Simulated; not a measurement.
# Al4Sb3P: the band gap up the ladder of functionals

The task here is to estimate one member of a computed series from the others.

The runs shown are made with an electronic-structure code. PAW datasets, plane waves. Values at 0 K without nuclear motion; spin polarisation is off, and the phase may be a hypothetical one.

## The structure to begin with

The cell was relaxed beforehand with r2SCAN.

Space group Cm (No. 8), monoclinic; a = 15.744 Å, b = 4.231 Å, c = 7.323 Å, β = 117.7° in the conventional setting, 27.00 Å³ an atom. P has 4 Al at 2.43–2.49 Å; Sb has 4 Al at 2.61–2.69 Å; Al has 1 P at 2.44 Å and 3 Sb at 2.64–2.66 Å; Al has 1 P at 2.43 Å and 3 Sb at 2.65–2.69 Å; Sb has 4 Al at 2.63–2.69 Å.

As a file:

```
CELL_PARAMETERS angstrom
7.87719 -2.11566 0.02954
7.87719 2.11566 0.02954
-3.43380 0.00000 6.46838
ATOMIC_POSITIONS crystal
P 0.99968 0.99968 0.66479
Sb 0.74647 0.74647 0.07660
Al 0.17438 0.17438 0.83728
Al 0.93875 0.93875 0.29271
Sb 0.49958 0.49958 0.16919
Sb 0.25583 0.25583 0.59013
Al 0.68803 0.68803 0.35646
Al 0.44728 0.44728 0.76283
```

The first run:

Contents of input.yaml:

```yaml
crystal:
  lattice:
    - [7.8771887895, -2.1156596762, 0.029544178]
    - [7.8771887895, 2.1156596762, 0.029544178]
    - [-3.4338003211, 0.0, 6.4683758958]
  atoms:
    - { symbol: P, position: [-0.0003190634, -0.0003190634, 0.6647933847] }
    - { symbol: Sb, position: [0.7464716194, 0.7464716194, 0.0766022806] }
    - { symbol: Al, position: [0.174375164, 0.174375164, 0.8372818393] }
    - { symbol: Al, position: [0.9387522315, 0.9387522315, 0.2927069144] }
    - { symbol: Sb, position: [0.4995819986, 0.4995819986, 0.1691935273] }
    - { symbol: Sb, position: [0.2558335021, 0.2558335021, 0.5901318067] }
    - { symbol: Al, position: [0.6880267864, 0.6880267864, 0.3564636502] }
    - { symbol: Al, position: [0.4472777613, 0.4472777613, 0.7628265967] }
kpoints:
  mp_grid: { grid: [6, 6, 4] }
  band_path:
    path:
      - [[0.0, 0.0, 0.0], [0.2730242659407, -0.2730242659407, 2.1065112596e-18]]
      - [[0.7269757340593, 0.2730242659407, -4.668491160248e-17], [0.5, 0.5, -4.668491160248e-17], [0.0, 0.0, 0.0], [1.290272274923e-16, 1.287680124778e-16, 0.5], [0.2499638050007, -0.2499638050007, 0.5]]
      - [[-0.2499638050007, -0.7500361949993, 0.5], [-0.5, -0.5, 0.5], [0.0, 0.0, 0.0]]
      - [[5.189609607296e-17, -0.5, 0.5], [0.0, 0.0, 0.0], [0.5, 4.216565326637e-17, -2.334245580124e-17]]
    npoints: 10
hamiltonian:
  xc: pbe
scf:
  occupations: { method: fermi_dirac, width: 0.02 }
  n_extra_bands: 6
output:
  forces: true
  stress: true
  eigenvalues: true
  write_density: true
  write_potential: true
  elf: true
  volumetric_format: npy
```

Launch:

```sh
> dft run input.yaml --threads 4 --pin off --max-ram 6451MiB --backend cpu --events-out ev --progress --plain --runs-dir out
```

Steps of the session up to this table: Band structure with PBE; r2SCAN; HSE06; PBE+SOC; Single point with PBE0.

One table of the session follows, with a row left open; its other results are not shown here.

| level | gap (eV) |
| --- | --- |
| PBE | 0.48 |
| r2SCAN | 0.84 |
| HSE06 | 1.09 |
| PBE+SOC | ? |
| PBE0 | 1.74 |

Estimate the missing values for PBE+SOC.

As computed: gap (eV): 0.30. In the column «gap (eV)» it is the lowest.

Meshes: PBE 6×6×4, r2SCAN 6×6×4, HSE06 4×4×2, PBE+SOC 6×6×4, PBE0 4×4×2

PBE reaches 44 % of the HSE06 value, and r2SCAN 77 %. PBE0 lies 0.65 eV above HSE06, which differs from it by screening the long-range exchange.

To keep in mind: Warnings in the runs' records: stress exchange threshold loose, stress scf threshold loose.

Time and hardware: 5 timed runs behind this (inputs of 8 atoms) took 14 s to 3.1 min of wall time each (median 54 s), on 4 threads of Intel Xeon Platinum 8375C (Ice Lake). Among them: PBE band structure, 14 s; r2SCAN single point, 18 s; HSE06 single point, 2.8 min; PBE0 single point, 3.1 min. Each time covers all that its run computed. The hosts were shared with other jobs. The program was a development build.
